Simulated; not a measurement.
# AlB2N3: one candidate of a structure search

Where does this trial cell of AlB2N3 go when cell and atoms are let free?

Program: an electronic-structure code. Level of theory: DFT PBE, scalar-relativistic, plane waves, PAW. These are calculated values, not measurements.

### 1 Starting point

It takes space group I4/mmm (No. 139, tetragonal). The conventional cell has a = 3.079 Å, b = 3.079 Å, c = 13.062 Å, α = 90.00°, β = 90.00°, γ = 90.00°. Around Al (site symmetry 4/mmm) lie 6 N at 2.18 Å. Around B (site symmetry 4mm) lie 6 N at 2.18 Å. Around N (site symmetry 4mm) lie 5 B at 2.18 Å and 1 Al at 2.18 Å. Around N (site symmetry 4/mmm) lie 4 Al at 2.18 Å and 2 B at 2.18 Å.

Structure file:

```xyz
6
Lattice="-1.5394 1.5394 6.5312 1.5394 -1.5394 6.5312 1.5394 1.5394 -6.5312" Properties=species:S:1:pos:R:3 pbc="T T T"
Al    0.0000    0.0000    0.0000
B     0.0000    0.0000    8.7083
B     0.0000    0.0000    4.3541
N     0.0000    0.0000   10.8853
N     0.0000    0.0000    6.5312
N     0.0000    0.0000    2.1771
```

The start is an ordering of an alloy on its end members' structure types: elements ordered on the sites of the AlN type, B/Al on Al (I4/mmm, No. 139).

### 2 The guess as it stands, on a coarse mesh

Input file input.yaml:

```yaml
crystal:
  lattice:
    - [-1.53941719, 1.53941719, 6.53119399]
    - [1.53941719, -1.53941719, 6.53119399]
    - [1.53941719, 1.53941719, -6.53119399]
  atoms:
    - { symbol: Al, position: [0.0, 0.0, 0.0] }
    - { symbol: B, position: [0.66666667, 0.66666667, 0.0] }
    - { symbol: B, position: [0.33333333, 0.33333333, 0.0] }
    - { symbol: "N", position: [0.83333333, 0.83333333, 0.0] }
    - { symbol: "N", position: [0.5, 0.5, 0.0] }
    - { symbol: "N", position: [0.16666667, 0.16666667, 0.0] }
basis:
  ecutwfc: 420
kpoints:
  mp_grid: { grid: [8, 8, 8] }
hamiltonian:
  xc: pbe
scf:
  occupations: { method: gaussian, width: 0.1 }
  lower_state_search: "off"
output:
  forces: true
  stress: true
  eigenvalues: true
```

The run is started by

```sh
dft run input.yaml --threads 1 --pin off --max-ram 2560MiB --backend cpu --events-out ev --progress --plain --runs-dir out
```

The program printed, shortened:

```text
Warning: RAYON_NUM_THREADS=1 ignored (pool sized by the plan → 1); use --threads N
[...]
Pseudopotentials: kind: paw
Pseudopotential: Al, paw, valence charge 3, recommended cutoff 420 eV (normal), Al.paw
Pseudopotential: B, paw, valence charge 3, recommended cutoff 420 eV (normal), B.paw
Pseudopotential: N, paw, valence charge 5, recommended cutoff 420 eV (normal), N.paw
Functional definition: PBE
[...]
Crystal: 6 atoms, lattice volume = 61.911 Å³
Basis set: ecut = 420 eV, 1249 PW (Γ), FFT grids on a1+a3, a2+a3, a3, exchange–correlation on 48×48×96 points (8 copies of the dense FFT grid, shifted against one another)
Bands: 18, of which v1, the nominal top of the filled ones, is band 12 counted from 1 (11 counted from 0)
[...]
--- Forces (eV/Å), atoms counted from 1 ---
  atom   1  Al    -0.00000000    -0.00000000    -0.00000000
  atom   2  B     -0.00000000     0.00000000     0.72642306
  atom   3  B      0.00000000     0.00000000    -0.72642306
  atom   4  N      0.00000000    -0.00000000    -0.85249818
  atom   5  N     -0.00000000     0.00000000     0.00000000
  atom   6  N      0.00000000    -0.00000000     0.85249818
[...]
--- Stress (GPa, compression-positive) ---
      -51.304840       0.000000       0.000000
        0.000000     -51.304840      -0.000000
        0.000000       0.000000     -50.164373
  P = ⅓ Tr σ = -50.9247 GPa (-509.247 kbar)
--- Band table (eV; the first three rows and the last of 59) ---
  k-point 0: bands = ["-9.4520", "-7.4260", "-7.4111", "1.2020", "1.3692", "3.9010", "3.9010", "4.0623", "4.0623", "5.7273", "5.7301", "5.7755", "5.7755", "6.1898", "9.1511", "12.9509", "12.9605", "13.2438"]
[...]
```

Wall time 2.7 s (1 thread of Arm Neoverse V2, shared host); peak memory 0.34 GiB.

The probe gives pressure -50.9 GPa, largest force 0.85 eV/Å, gap on this mesh none (metal). A guess like this is first relaxed loosely on the coarse mesh.

### 3 Spin check on a coarse mesh

input.yaml: that of step 2 with these lines changed.

```diff
@@ -9,5 +9,5 @@
     - { symbol: B, position: [0.33333333, 0.33333333, 0.0] }
-    - { symbol: "N", position: [0.83333333, 0.83333333, 0.0] }
-    - { symbol: "N", position: [0.5, 0.5, 0.0] }
-    - { symbol: "N", position: [0.16666667, 0.16666667, 0.0] }
+    - { symbol: "N", position: [0.83333333, 0.83333333, 0.0], spin: 1.0 }
+    - { symbol: "N", position: [0.5, 0.5, 0.0], spin: 1.0 }
+    - { symbol: "N", position: [0.16666667, 0.16666667, 0.0], spin: 1.0 }
 basis:
@@ -25 +25,4 @@
   eigenvalues: true
+  populations: true
+magnetization:
+  spin_polarized: true
```

The run is started by

```sh
dft run input.yaml --threads 1 --pin off --max-ram 2560MiB --backend cpu --events-out ev --progress --plain --runs-dir out
```

The program printed, shortened:

```text
[...]
SCF converged after 17 iterations
Magnetization: 0.0000 μB (12.0000 up, 12.0000 down)
Absolute magnetization: 0.0000 μB (∫|ρ↑−ρ↓|, with the PAW one-centre terms)
Spin contamination: 0.0000 ħ² per cell (⟨S²⟩ above its minimum at these occupations)
[...]
--- Löwdin populations: 6 sites ---
  site symbol       q [e]    m [muB]
     0     Al      1.9795    -0.0000
     1      B      2.6389    -0.0000
     2      B      2.6389    -0.0000
     3      N      5.4520     0.0000
     4      N      5.7328     0.0000
     5      N      5.4520     0.0000
  spilling = 0.004410 (of n_electrons = 24.000000)
```

Run time: 12 s. Hardware: 1 thread of Arm Neoverse V2, shared host; peak memory 0.39 GiB.

Site by site:

```csv
atom,Löwdin electrons
Al1,1.98
B2,2.64
B3,2.64
N4,5.45
N5,5.73
N6,5.45
```

The same cell is solved with trial moments on N. The largest site moment that stays is 0.00 μB and the cell's total 0.00 μB. The workflow keeps spin only above 0.25 μB on a site, so the next run goes without spin.

(Part 1 of 3 ends here.)
